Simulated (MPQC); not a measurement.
# Se, step by step

Wanted: a series of 10 runs (UHF/pcseg-1, UHF/aug-pcseg-0, UHF/aug-pcseg-1, UHF/aug-pcseg-2, UHF/aug-pcseg-3) of Se and its partners. 

Program for the calculation: MPQC 2.3.1.

1 further run of the same task is left out (set aside as unsound or not needed). Runs told in other sessions of the task aren't counted.

### Step 1. A single-point energy at UHF/pcseg-1 (run 1)

input.in reads:

```
molecule<Molecule>: (
  symmetry = c1
  unit = angstrom
  { atoms geometry } = {
    Se [ 0.000000       0.000000       0.000000 ]
  }
)
basis<GaussianBasisSet>: (
  name = "pcseg-1"
  molecule = $:molecule
  basisdir = "."
  puream = yes
)
mpqc: (
  checkpoint = no
  savestate = no
  restart = no
  do_energy = yes
  do_gradient = no
  optimize = no
  mole<UHF>: (
    molecule = $:molecule
    basis = $:basis
    total_charge = 0
    multiplicity = 3
    memory = 1000000000
    print_evals = yes
    maxiter = 70
    value_accuracy = 1e-08
    guess_wavefunction<ExtendedHuckelWfn>: (
      molecule = $:molecule
      total_charge = 0
      multiplicity = 3
      basis<GaussianBasisSet>: (
        name = "STO-3G"
        molecule = $:molecule
      )
    )
  )
)
```

The basis set pcseg-1 is read from a file made from the Basis Set Exchange's data (not shown).

Launch:

```console
$ mpqc input.in > input.out
```

Standard output:

```text
MPQC: Massively Parallel Quantum Chemistry
                                   Version 2.3.1

  Using IntegralV3 by default for molecular integrals evaluation

  USCF::init: total charge = 0

  alpha = [ 18 ]
  beta  = [ 16 ]

  Molecular formula Se

  The following keywords in "input.in" were ignored:
    mpqc:mole:guess_wavefunction:multiplicity

  MPQC options:
    matrixkit     = <ReplSCMatrixKit>
    restart       = no
    checkpoint    = no
    savestate     = no
    do_energy     = yes
    do_gradient   = no
    optimize      = no
    write_pdb     = no
    print_mole    = yes
    print_timings = yes

  SCF::compute: energy accuracy = 1.0000000e-08

  nuclear repulsion energy =    0.0000000000

  Projecting guess wavefunction into the present basis set
      Using symmetric orthogonalization.
      n(basis):            18
      Maximum orthogonalization residual = 1.56852
      Minimum orthogonalization residual = 0.464567
      docc = [ 17]
      socc = [ 0]

      Projecting the guess density.

        The number of electrons in the guess density = 34
        Using symmetric orthogonalization.
        n(basis):            27
        Maximum orthogonalization residual = 2.31369
        Minimum orthogonalization residual = 0.110059
        The number of electrons in the projected density = 33.5225

      Projecting the guess density.

        The number of electrons in the guess density = 34
        The number of electrons in the projected density = 33.5225

  Beginning iterations.  Basis is pcseg-1.
  iter     1 energy = -2286.7620389669 delta = 5.00089e-01
  iter     2 energy = -2398.9391044716 delta = 2.00676e-01
  iter     3 energy = -2399.5098708730 delta = 1.05433e-01
  iter     4 energy = -2399.5155072068 delta = 5.95301e-03
  iter     5 energy = -2399.5161330997 delta = 1.95521e-03
  iter     6 energy = -2399.5162549132 delta = 1.03872e-03
  iter     7 energy = -2399.5162687603 delta = 3.32686e-04
  iter     8 energy = -2399.5162707552 delta = 8.87789e-05
  iter     9 energy = -2399.5162713089 delta = 4.21283e-05
  iter    10 energy = -2399.5162714103 delta = 1.84113e-05
  iter    11 energy = -2399.5163394381 delta = 7.40875e-06
  iter    12 energy = -2399.5163394348 delta = 1.79464e-06
  iter    13 energy = -2399.5163394359 delta = 2.40012e-06
  iter    14 energy = -2399.5163394347 delta = 8.19771e-07
  iter    15 energy = -2399.5163394400 delta = 2.42429e-06
  iter    16 energy = -2399.5163394437 delta = 1.20520e-06
  iter    17 energy = -2399.5163394438 delta = 1.89161e-07
  iter    18 energy = -2399.5163394439 delta = 1.48300e-07
  iter    19 energy = -2399.5163394439 delta = 6.53138e-08
  iter    20 energy = -2399.5163394439 delta = 1.75060e-08

  <S^2>exact = 2.000000
  <S^2>      = 2.006825

  total scf energy = -2399.5163394439
Value of the MolecularEnergy: -2399.5163394439

  Function Parameters:
    value_accuracy    = 6.078555e-09 (1.000000e-08) (computed)
    gradient_accuracy = 0.000000e+00 (1.000000e-06)
    hessian_accuracy  = 0.000000e+00 (1.000000e-04)

  Molecule:
    Molecular formula: Se
    molecule<Molecule>: (
      symmetry = c1
      unit = "angstrom"
      {  n atoms                        geometry                     }={
         1    Se [    0.0000000000     0.0000000000     0.0000000000]
      }
    )
    Atomic Masses:
       79.91652

  Electronic basis:
    GaussianBasisSet:
      nbasis = 27
      nshell = 11
      nprim  = 32
      name = "pcseg-1"
  SCF Parameters:
    maxiter = 70
    density_reset_frequency = 10
    level_shift = 0.250000

  UnrestrictedSCF Parameters:
    charge = 0
    nalpha = 18
    nbeta = 16
    alpha = [ 18 ]
    beta  = [ 16 ]

                        CPU Wall
mpqc:                  0.38 0.38
  calc:                0.37 0.37
    vector:            0.37 0.37
      density:         0.00 0.00
      evals:           0.00 0.00
      extrap:          0.00 0.00
      fock:            0.35 0.35
  input:               0.01 0.01
```

Run time: 0.5 s. Hardware: 1 thread of Arm Neoverse V2, shared host.

### Step 2. HSe: the energy at UHF/aug-pcseg-0 (run 2)

Edit input.in of step 1 so:

```diff
@@ -4,3 +4,4 @@
   { atoms geometry } = {
-    Se [ 0.000000       0.000000       0.000000 ]
+    Se [ -0.624700       0.225700      -0.315900 ]
+    H  [ 0.624700      -0.225700       0.315900 ]
   }
@@ -8,3 +9,3 @@
 basis<GaussianBasisSet>: (
-  name = "pcseg-1"
+  name = "aug-pcseg-0"
   molecule = $:molecule
@@ -24,3 +25,3 @@
     total_charge = 0
-    multiplicity = 3
+    multiplicity = 2
     memory = 1000000000
@@ -32,3 +33,3 @@
       total_charge = 0
-      multiplicity = 3
+      multiplicity = 2
       basis<GaussianBasisSet>: (
```

The basis set aug-pcseg-0 is read from a file made from the Basis Set Exchange's data (not shown).

Launch:

```console
$ mpqc input.in > input.out
```

Standard output (excerpt; [...] marks lines left out):

```text
MPQC: Massively Parallel Quantum Chemistry
[...]
  USCF::init: total charge = 0
[...]
  iter     1 energy = -2314.3389330132 delta = 4.32244e-01
[...]
  <S^2>      = 0.753334
  total scf energy = -2397.4215502115
Value of the MolecularEnergy: -2397.4215502115
[...]
      symmetry = c1
[...]
      nbasis = 29
[...]
    nalpha = 18
    nbeta = 17
[...]
```

Run time: 0.34 s. Hardware: 1 thread of Arm Neoverse V2, shared host.

Runs 3 to 4 aren't shown in full; the table further down has their settings and results.

### Step 3. The Se atom: a single-point energy at UHF/aug-pcseg-1 (run 5)

Edit input.in of step 2 so:

```diff
@@ -4,4 +4,3 @@
   { atoms geometry } = {
-    Se [ -0.624700       0.225700      -0.315900 ]
-    H  [ 0.624700      -0.225700       0.315900 ]
+    Se [ 0.000000       0.000000       0.000000 ]
   }
@@ -9,3 +8,3 @@
 basis<GaussianBasisSet>: (
-  name = "aug-pcseg-0"
+  name = "aug-pcseg-1"
   molecule = $:molecule
@@ -25,3 +24,3 @@
     total_charge = 0
-    multiplicity = 2
+    multiplicity = 3
     memory = 1000000000
@@ -33,3 +32,3 @@
       total_charge = 0
-      multiplicity = 2
+      multiplicity = 3
       basis<GaussianBasisSet>: (
```

The basis set aug-pcseg-1 is read from a file made from the Basis Set Exchange's data (not shown).

Run the same way, it converges to -2399.51869 Eh (log not shown).

Runs 6 to 9 aren't shown in full; the table further down has their settings and results.

### Step 4. The Se atom: a single-point energy at UHF/aug-pcseg-3 (run 10)

Edit input.in of step 3 so:

```diff
@@ -8,3 +8,3 @@
 basis<GaussianBasisSet>: (
-  name = "aug-pcseg-1"
+  name = "aug-pcseg-3"
   molecule = $:molecule
```

The basis set aug-pcseg-3 is read from a file made from the Basis Set Exchange's data (not shown).

Run the same way, it converges to -2399.85559 Eh (log not shown).

### Step 5. Overview of the runs

```tsv
run	level	partner	energy (Eh)	⟨S²⟩	wall time
1	UHF/pcseg-1	atoms	-2399.516339	2.007	0.5 s
2	UHF/aug-pcseg-0	base	-2397.421550	0.753	0.34 s
3	UHF/aug-pcseg-0	atoms	-2396.863501	2.001	0.24 s
4	UHF/aug-pcseg-1	base	-2400.100102	0.759	1.9 s
5	UHF/aug-pcseg-1	atoms	-2399.518689	2.008	0.67 s
6	UHF/aug-pcseg-2	base	-2400.428109	0.762	16 s
7	UHF/aug-pcseg-2	atoms	-2399.845121	2.011	4.2 s
8	UHF/aug-pcseg-3	base	-2400.438873	0.762	99 s
9	UHF/aug-pcseg-3	atoms	-0.499986	0.750	0.2 s
10	UHF/aug-pcseg-3	atoms	-2399.855586	2.012	21 s
```

Convergence of the total energy of doublet HSe with the basis set, against the last point:

```tsv
basis set	from the last (mEh)	wall time
aug-pcseg-0	+3017.323	0.34 s
aug-pcseg-1	+338.771	1.9 s
aug-pcseg-2	+10.764	16 s
aug-pcseg-3	+0.000	99 s
```

### Step 6. Outcome

```
                     quantity           value
Se atom, run 10: total energy  -2399.85559 Eh
        Se atom, run 10: ⟨S²⟩           2.012
electronic atomisation energy        2.267 eV
```

What this shows: Taking the molecule apart into free atoms costs 2.27 eV (52 kcal/mol), before zero-point energy and without spin-orbit coupling. Hartree–Fock lacks the correlation of the bonding pairs, which as a rule makes this value much too low; in minimal bases other errors can mask that. All runs together took 2.4 min, the longest 99 s.
